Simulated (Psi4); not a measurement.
# UM06-2X/def2-SVPD run of BNH3O2 (SMILES NB([O])O)

Aim: the vertical electron affinity of BNH3O2 at UM06-2X/def2-SVPD, from 2 runs. 

The calculation is run with Psi4 1.11.

3 further runs of the same task are left out: 3 set aside as unsound or not needed.

### 1 Starting point

BNH3O2: 7 atoms, total charge 0, spin state doublet. As SMILES, `NB([O])O`. Geometry: relaxed at GFN2-xTB. This is one conformer, not always the lowest.

Bond lengths: N1–B2 1.506 Å, B2–O3 1.288 Å, B2–O4 1.349 Å, N1–H5 1.012 Å, N1–H6 1.010 Å, O4–H7 0.956 Å. Angles: N1–B2–O3 106.4°, N1–B2–O4 117.0°, O3–B2–O4 136.4°, B2–N1–H5 113.7°, B2–N1–H6 114.1°, B2–O4–H7 114.3°, H5–N1–H6 110.5°.

### 2 Energy and gradient at UM06-2X/def2-SVPD

bh3no2.xyz

```xyz
7
BH3NO2
N     -0.801780     0.766820     0.099020
B      0.172390    -0.379600     0.041570
O      0.293310    -0.814520     1.247550
O      0.744180    -0.638140    -1.152780
H     -0.367810     1.675200     0.000740
H     -1.411270     0.750420     0.904460
H      1.370990    -1.360190    -1.140560
```

calc.py

```python
import psi4

psi4.set_memory(1600000000)
psi4.set_num_threads(1)
psi4.set_output_file('run.log', False)

with open('bh3no2.xyz') as f:
    atoms = ''.join(f.readlines()[2:])
geom = psi4.geometry('0 2\n' + atoms + 'symmetry c1')

psi4.set_options({
    'basis': 'def2-SVPD',
    'reference': 'uks',
    'puream': True,
    'e_convergence': 1e-09,
    'd_convergence': 1e-08,
    'scf_type': 'pk',
    'dft_radial_points': 99,
    'dft_spherical_points': 590,
    'maxiter': 200,
})

e = psi4.gradient("m06-2x", molecule=geom)
print('gradient / Eh bohr^-1')
print(e.np.round(6))
for k, v in sorted(psi4.core.scalar_variables().items()):
    print(f'{k:45s} {v:18.10f}')
```

Launch:

```
$ python calc.py
```

run.log (excerpt; [...] marks lines left out):

```text
[...]
  Running in c1 symmetry.
[...]
  Nuclear repulsion =  108.642661090170847
[...]
  Multiplicity = 2
[...]
  Nalpha       = 16
  Nbeta        = 15
[...]
    Number of basis functions: 110
[...]
   @UKS iter   1:  -231.38350553875640   -5.45166e-01   7.20724e-03 ADIIS/DIIS
[...]
   @UKS iter  19:  -231.66328127860561   -3.86535e-12   6.69736e-09 DIIS
[...]
   @S^2 Observed:                7.606023572E-01
[...]
    Orbital Energies [Eh]
    ---------------------
    Alpha Occupied:
       1A    -19.662921     2A    -19.657672     3A    -14.785374
       4A     -7.103520     5A     -1.152602     6A     -1.114075
       7A     -0.975459     8A     -0.663371     9A     -0.596763
      10A     -0.562279    11A     -0.537588    12A     -0.490597
      13A     -0.462016    14A     -0.438603    15A     -0.412332
      16A     -0.367663
    Alpha Virtual:
      17A      0.002630    18A      0.049917    19A      0.085694
      20A      0.095400    21A      0.103075    22A      0.111106
      23A      0.124158    24A      0.131720    25A      0.141222
[...]
  @UKS Final Energy:  -231.66328127860561
   => Energetics <=
    Nuclear Repulsion Energy =            108.6426610901708472
    One-Electron Energy =                -531.7218689251620845
    Two-Electron Energy =                 205.4702792730191732
    DFT Exchange-Correlation Energy =     -14.0543527166335505
    Empirical Dispersion Energy =           0.0000000000000000
    VV10 Nonlocal Energy =                  0.0000000000000000
    Total Energy =                       -231.6632812786056093
[...]
 Multipole Moments:
 ------------------------------------------------------------------------------------
     Multipole            Electronic (a.u.)      Nuclear  (a.u.)        Total (a.u.)
 ------------------------------------------------------------------------------------
 L = 1.  Multiply by 2.5417464519 to convert [e a0] to [Debye]
 Dipole X            :          0.8305202           -0.7526585            0.0778617
 Dipole Y            :         -1.5045142            1.8365041            0.3319898
 Dipole Z            :          0.2248719           -0.3571703           -0.1322984
 Magnitude           :                                                    0.3657629
[...]
  -Total Gradient:
     Atom            X                  Y                   Z
    ------   -----------------  -----------------  -----------------
       1       -0.010400461004     0.011631660298    -0.000128838701
       2        0.023431169848    -0.031828395586     0.025028414882
       3       -0.008510987896     0.018085423127    -0.030445893634
       4       -0.004359140138     0.005425260464     0.005695836558
       5       -0.000089421983    -0.005408680945     0.001720429137
       6        0.004553490254    -0.001078348710    -0.002596544620
       7       -0.004663599178     0.003206660868     0.000764930321
[...]
```

Standard output:

```text
gradient / Eh bohr^-1
[[-1.0400e-02  1.1632e-02 -1.2900e-04]
 [ 2.3431e-02 -3.1828e-02  2.5028e-02]
 [-8.5110e-03  1.8085e-02 -3.0446e-02]
 [-4.3590e-03  5.4250e-03  5.6960e-03]
 [-8.9000e-05 -5.4090e-03  1.7200e-03]
 [ 4.5530e-03 -1.0780e-03 -2.5970e-03]
 [-4.6640e-03  3.2070e-03  7.6500e-04]]
CURRENT ENERGY                                   -231.6632812786
CURRENT REFERENCE ENERGY                         -231.6632812786
DD SOLVATION ENERGY                                 0.0000000000
DFT FUNCTIONAL TOTAL ENERGY                      -231.6632812786
DFT TOTAL ENERGY                                 -231.6632812786
DFT VV10 ENERGY                                     0.0000000000
DFT XC ENERGY                                     -14.0543527166
GRID ELECTRONS ALPHA                               16.0000000238
GRID ELECTRONS BETA                                15.0000000463
GRID ELECTRONS TOTAL                               31.0000000701
NUCLEAR REPULSION ENERGY                          108.6426610902
ONE-ELECTRON ENERGY                              -531.7218689252
PCM POLARIZATION ENERGY                             0.0000000000
PE ENERGY                                           0.0000000000
SCF ITERATION ENERGY                             -231.6632812786
SCF ITERATIONS                                     19.0000000000
SCF TOTAL ENERGY                                 -231.6632812786
TWO-ELECTRON ENERGY                               205.4702792730
XC GRID RADIAL POINTS                              99.0000000000
XC GRID SPHERICAL POINTS                          590.0000000000
XC GRID TOTAL POINTS                           393100.0000000000
```

Run time: 1.8 min. Hardware: 1 thread of Intel Xeon Platinum 8488C (Sapphire Rapids), shared host; peak memory 0.54 GiB.

### 3 The singlet anion

bh3no2.inp

```
memory 1.6 GB

molecule system {
  -1 1
  N
  B 1 1.505519
  O 2 1.287697 1 106.39236
  O 2 1.34917 3 136.43144 1 174.73084
  H 1 1.011505 2 113.736 3 105.88884
  H 1 1.010188 5 110.54255 2 129.8879
  H 4 0.956241 2 114.27954 3 4.31304
  units angstrom
  symmetry c1
  no_reorient
  no_com
}

set globals {
  basis                def2-SVPD
  puream               true
  e_convergence        1e-09
  d_convergence        1e-08
  scf_type             pk
  dft_radial_points    99
  dft_spherical_points 590
}

result, w = gradient("m06-2x", return_wfn=True)
oeprop(w, "MULLIKEN_CHARGES", "DIPOLE", "WIBERG_LOWDIN_INDICES")
print_variables()
```

Launch:

```
$ psi4 -n 1 bh3no2.inp bh3no2.out
```

bh3no2.out (excerpt; [...] marks lines left out):

```text
[...]
  Running in c1 symmetry.
[...]
  Nuclear repulsion =  108.642659503843007
[...]
  Multiplicity = 1
[...]
  Nalpha       = 16
  Nbeta        = 16
[...]
    Number of basis functions: 110
[...]
   @RKS iter   1:  -231.26236042481702   -4.24021e-01   9.44951e-03 ADIIS/DIIS
[...]
   @RKS iter  13:  -231.74096664877368   -3.09797e-11   5.48081e-09 DIIS
[...]
  @RKS Final Energy:  -231.74096664877368
   => Energetics <=
    Nuclear Repulsion Energy =            108.6426595038430065
    One-Electron Energy =                -540.0444415884639966
    Two-Electron Energy =                 213.8793923846373559
    DFT Exchange-Correlation Energy =     -14.2185769487900178
    Empirical Dispersion Energy =           0.0000000000000000
    VV10 Nonlocal Energy =                  0.0000000000000000
    Total Energy =                       -231.7409666487736786
[...]
  -Total Gradient:
     Atom            X                  Y                   Z
    ------   -----------------  -----------------  -----------------
       1       -0.005989765168    -0.047278915464     0.029397574464
       2        0.005274020801     0.073080897433     0.056726809557
       3       -0.009052453825     0.016241988160    -0.061559696596
       4        0.001762366477    -0.049049547561    -0.022086847537
       5       -0.000791627258    -0.002811812626     0.005839073474
       6        0.008063769787     0.003054460785    -0.007844813549
       7        0.000741654326     0.006725468552    -0.000529139791
[...]
 Multipole Moments:
 ------------------------------------------------------------------------------------
     Multipole            Electronic (a.u.)      Nuclear  (a.u.)        Total (a.u.)
 ------------------------------------------------------------------------------------
 L = 1.  Multiply by 2.5417464519 to convert [e a0] to [Debye]
 Dipole X            :          0.2195280           -0.5425818           -0.3230538
 Dipole Y            :          0.4756881            0.5182671            0.9939552
 Dipole Z            :          1.9361029           -1.8718482            0.0642547
 Magnitude           :                                                    1.0471100
[...]
```

Wall time 54 s (1 thread of Intel Xeon Platinum 8488C (Sapphire Rapids), shared host); peak memory 0.54 GiB.

### 4 Summary of results

Level: UM06-2X/def2-SVPD.

| quantity | value |
| --- | --- |
| doublet BNH3O2: total energy | -231.66328 Eh |
| doublet BNH3O2: dipole moment | 0.93 D |
| doublet BNH3O2: HOMO energy (highest over α and β) | -9.50 eV |
| doublet BNH3O2: LUMO energy (lowest over α and β) | -3.25 eV |
| doublet BNH3O2: ⟨S²⟩ | 0.761 |
| doublet BNH3O2: largest force on an atom | 2.406 eV/Å |
| singlet anion: total energy | -231.74097 Eh |
| singlet anion: HOMO energy | -1.19 eV |
| singlet anion: LUMO energy | 4.27 eV |
| singlet anion: HOMO–LUMO gap (to an unbound level, set by the basis) | 5.46 eV |
| singlet anion: largest force on an atom | 4.765 eV/Å |
| vertical electron affinity (to the singlet anion) | 2.114 eV |

**Reading.** At fixed nuclei the extra electron is bound by 2.11 eV (204 kJ/mol). The largest force (doublet BNH3O2) is 2.41 eV/Å: the shape isn't a stationary point for this species at this level. Mulliken charges (singlet anion) run from -0.85 on O3 to +0.51 on B2; in a basis this large or diffuse they mean little.
